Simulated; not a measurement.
ClFHSSi, SMILES F[Si](S)Cl, harmonic frequencies at the relaxed geometry

Computed with the Python package of the program (0.2.0).

Input file `clfhssi.xyz`:
```text
5

F     1.39210    0.78060   -0.81440
Si    0.17860   -0.28330   -0.86300
S    -1.54820    0.54030    0.14620
Cl    0.89200   -1.89950    0.20390
H    -0.86460    0.78830    1.28600
```

Typed at the interpreter:
```pycon
>>> import dft as az
>>> from ase import Atoms
>>> from ase.thermochemistry import IdealGasThermo
>>> import numpy as np
>>> system = az.Crystal.molecule_from_extxyz("clfhssi.xyz")
>>> calculation = system.calculation().basis(gaussian="cc-pVDZ").functional("pbe").spin("collinear", total=1)
>>> symbols = [site.symbol for site in system.cartesian_sites]
>>> start = np.array([site.position_ang for site in system.cartesian_sites], dtype=float)
>>> report = calculation.relax(force_tolerance=0.003).run().report

>>> end = np.array(report["positions_ang"])
>>> print("final positions (A) and the move of each atom")
final positions (A) and the move of each atom
>>> for symbol, xyz, old in zip(symbols, end, start):
...     print(f"{symbol:2s} {xyz[0]:10.5f} {xyz[1]:10.5f} {xyz[2]:10.5f}   {np.linalg.norm(xyz - old):7.4f}")
...
F     1.59273    0.72829   -0.38137    0.4801
Si    0.25969   -0.23539   -0.64335    0.2390
S    -1.28465    0.17145    0.83252    0.8225
Cl    0.82512   -2.23330   -0.33540    0.6378
H    -1.34299    1.49534    0.48631    1.1697
>>> # frequencies need a stationary point, so they are taken at the relaxed geometry
>>> minimum = az.Crystal.molecule()
>>> for symbol, xyz in zip(symbols, end):
...     minimum = minimum.atom(symbol, xyz.tolist())
...
>>> vibrating = (
...     minimum.calculation()
...     .basis(gaussian="cc-pVDZ")
...     .functional("pbe")
...     .spin("collinear", total=1)  # spin-polarised run
...     .phonons(temperatures=(298.15, 498.15, 100))
... )
>>> vib = vibrating.run().report["vibrations"]
>>> sums = vib["harmonic_sums"]
>>> modes = [m["omega_inv_cm"] for m in sums["modes_at_gamma"] if m["rigid_motion"] == "no"]
>>> for number, w in enumerate(modes, start=1):
...     print(f"mode {number:2d} {w:9.1f} 1/cm {w / 8065.544 * 1000:8.2f} meV")
...
mode  1     130.9 1/cm    16.23 meV
mode  2     161.5 1/cm    20.03 meV
mode  3     223.1 1/cm    27.66 meV
mode  4     250.6 1/cm    31.07 meV
mode  5     449.2 1/cm    55.69 meV
mode  6     539.6 1/cm    66.90 meV
mode  7     706.1 1/cm    87.55 meV
mode  8     828.8 1/cm   102.75 meV
mode  9    2596.0 1/cm   321.87 meV
>>> print("imaginary modes:", sum(w < 0 for w in modes), " zero-point energy:", round(sums["zero_point_energy_ev"], 4), "eV")
imaginary modes: 0  zero-point energy: 0.3649 eV
>>> # rigid rotor and ideal gas, symmetry number taken as one
>>> gas = IdealGasThermo(vib_energies=[w / 8065.544 for w in modes if w > 0], geometry="linear" if len(modes) == 3 * len(symbols) - 5 else "nonlinear",
...                      atoms=Atoms(symbols, positions=end), symmetrynumber=1, spin=0.5)
>>> print(f"H(298 K) - E = {gas.get_enthalpy(298.15, verbose=False):.4f} eV")
H(298 K) - E = 0.5480 eV
>>> print(f"S(298 K, 1 bar) = {96485.33 * gas.get_entropy(298.15, 1e5, verbose=False):.1f} J/(mol K) with symmetry number 1")
S(298 K, 1 bar) = 334.2 J/(mol K) with symmetry number 1
>>> # all hydrogen replaced by deuterium
>>> heavier = vibrating.phonons(masses={"H": 2.014102}).run().report["vibrations"]["harmonic_sums"]
>>> print("deuterated (1/cm):", " ".join(f"{m['omega_inv_cm']:.0f}" for m in heavier["modes_at_gamma"] if m["rigid_motion"] == "no"))
deuterated (1/cm): 113 146 202 251 426 532 548 827 1864
>>> print("zero-point energy falls by", round(sums["zero_point_energy_ev"] - heavier["zero_point_energy_ev"], 4), "eV")
zero-point energy falls by 0.0606 eV
```

The frequencies are harmonic and unscaled, in a modest basis. The result belongs to the one conformer reached from this start, and soft torsions count as harmonic oscillators. The species is open-shell (spin multiplicity 2). The entropy takes a symmetry number of 1; a symmetric molecule's is lower by R ln(sigma). Run time: 3.8 min on 1 thread of Arm Neoverse V1, with other jobs on the host, peak memory 0.29 GiB.

(Lines on the test bed's own set-up are left out of the output.)
